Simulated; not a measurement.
# revPBE/6-31G(d) (spherical functions) run of C6H12 (cyclohexane)

Aim: the electronic atomisation energy of C6H12 (cyclohexane) at revPBE/6-31G* (spherical functions), from 3 runs. 

The calculation is run with an electronic-structure code.

23 further runs of the same task are left out: 23 set aside as unsound or not needed. Runs told in other sessions of the task aren't counted.

## 1. Starting point

C6H12: 18 atoms, total charge 0, spin state singlet. As SMILES, `C1CCCCC1`. The shape is that of a PBE0-D4/def2-TZVP optimisation. The six-membered ring is boat-like, not the chair, which as a rule lies lower.

Some bond lengths: C1–C2 1.521 Å, C2–C3 1.534 Å, C3–C4 1.534 Å, C4–C5 1.521 Å, C1–C6 1.534 Å, C5–C6 1.534 Å, C1–H7 1.093 Å, C1–H8 1.096 Å, C2–H9 1.096 Å, C2–H10 1.093 Å, C3–H11 1.094 Å, C3–H12 1.094 Å, C4–H13 1.093 Å, C4–H14 1.096 Å, C5–H15 1.093 Å, C5–H16 1.096 Å. Some angles: C1–C2–C3 110.7°, C2–C1–C6 110.7°, C2–C3–C4 112.0°, C3–C4–C5 110.7°, C4–C5–C6 110.7°, C1–C6–C5 112.0°, C1–C2–H9 108.8°, C1–C2–H10 111.0°, C3–C2–H9 110.0°, C3–C2–H10 110.2°.

## 2. A single-point energy at revPBE/6-31G(d) (spherical functions)

in.yaml

```yaml
crystal:
  periodic: [false, false, false]
  atoms:
    - {symbol: C, position_ang: [-0.180660, 1.314990, -0.533360]}
    - {symbol: C, position_ang: [1.194740, 0.763490, -0.190250]}
    - {symbol: C, position_ang: [1.243670, -0.752660, -0.418870]}
    - {symbol: C, position_ang: [-0.117920, -1.415100, -0.172900]}
    - {symbol: C, position_ang: [-0.896330, -0.663440, 0.896060]}
    - {symbol: C, position_ang: [-1.243510, 0.752710, 0.419240]}
    - {symbol: H, position_ang: [-0.183860, 2.407650, -0.500010]}
    - {symbol: H, position_ang: [-0.422420, 1.042030, -1.566780]}
    - {symbol: H, position_ang: [1.414230, 0.990950, 0.859030]}
    - {symbol: H, position_ang: [1.972790, 1.259100, -0.776800]}
    - {symbol: H, position_ang: [1.571300, -0.963090, -1.441570]}
    - {symbol: H, position_ang: [1.996170, -1.195980, 0.240470]}
    - {symbol: H, position_ang: [0.017110, -2.463560, 0.105540]}
    - {symbol: H, position_ang: [-0.704420, -1.419870, -1.098590]}
    - {symbol: H, position_ang: [-1.806540, -1.203340, 1.170010]}
    - {symbol: H, position_ang: [-0.287590, -0.613210, 1.805900]}
    - {symbol: H, position_ang: [-1.350930, 1.412340, 1.285790]}
    - {symbol: H, position_ang: [-2.215790, 0.746980, -0.082920]}
basis:
  gaussian:
    orbitals: 6-31G_st_-spherical.json
total_charge: 0
hamiltonian:
  xc: {name: revPBE}
accuracy: high
output: {orbitals: {seedname: orbitals}}
```

The basis set 6-31G* is read from a file made from the Basis Set Exchange's data (not shown).

The run is started by

```sh
$ dft run in.yaml --threads 1 --pin off --max-ram 3480MiB --events-out events.jsonl --progress --plain --runs-dir runs
```

The log of the run:

```text
Warning: RAYON_NUM_THREADS=1 ignored (pool sized by the plan → 1); use --threads N
Functional definition: revPBE
  name "revPBE"
  parameter kappa = 1.245
  parameter beta = 0.06672455060314922
  exchange = pbe_x(kappa = kappa, mu = beta*pi^2/3)
  correlation = pbe_c(beta = beta)
2892 factors; integrals over basis functions are off by at most 3.5e-9 eV
mean field evaluation 1: about -6403.3439 eV, gradient 7.0e1 eV
mean field evaluation 2: about -6384.3391 eV, gradient 1.1e2 eV
mean field evaluation 4: about -6415.9139 eV, gradient 1.4e0 eV
mean field evaluation 8: about -6415.9091 eV, gradient 5.0e-2 eV
mean field evaluation 16: about -6415.9091 eV, gradient 4.7e-7 eV
mean field -6415.90914868 eV, -235.7803123546 hartree, gradient 8.1e-8 eV, S^2 0.000000; 0 other end points of the search recorded, 0 dependent functions left out
reference -6415.90915206 eV, -235.7803124789 hartree; 24, 24 occupied and 84, 84 virtual orbitals, 2892 factors
Total energy: -6415.90915206 eV, -235.7803124789 hartree
```

Run time: 15 s. 

## 3. The C atom

in.yaml

```yaml
crystal:
  periodic: [false, false, false]
  atoms:
    - {symbol: C, position_ang: [0.000000, 0.000000, 0.000000]}
basis:
  gaussian:
    orbitals: 6-31G_st_-spherical.json
total_charge: 0
magnetization:
  spin_polarized: true
  initial_magnetization: 2
hamiltonian:
  xc: {name: revPBE}
accuracy: high
```

The basis set 6-31G* is read from a file made from the Basis Set Exchange's data (not shown).

Run the same way, it converges to -37.83147 Eh (log not shown).

## 4. The H atom

run.yaml

```yaml
crystal:
  periodic: [false, false, false]
  atoms:
    - symbol: H
      position_ang: [0.000000, 0.000000, 0.000000]
basis:
  gaussian: {orbitals: "6-31G*"}
magnetization: {spin_polarized: true, initial_magnetization: 1}
hamiltonian: {xc: {name: revPBE}}
accuracy: high
```

Run the same way, it converges to -0.50194 Eh (log not shown).

## 5. What came out

Level: revPBE/6-31G* (spherical functions).

| quantity | value |
| --- | --- |
| molecule: total energy | -235.78031 Eh |
| molecule: HOMO energy | -6.71 eV |
| molecule: LUMO energy | 1.73 eV |
| molecule: HOMO–LUMO gap | 8.44 eV |
| C atom: total energy | -37.83147 Eh |
| C atom: ⟨S²⟩ | 2.002 |
| H atom: total energy | -0.50194 Eh |
| H atom: ⟨S²⟩ | 0.750 |
| electronic atomisation energy | 75.329 eV |

In words: Taking the molecule apart into free atoms costs 75.33 eV (1737 kcal/mol), before zero-point energy and without spin-orbit coupling.

Hardware for the timed run behind this: one thread of Intel Xeon Platinum 8259CL (Skylake/Cascade Lake). The host was shared with other jobs. The program was a development build.
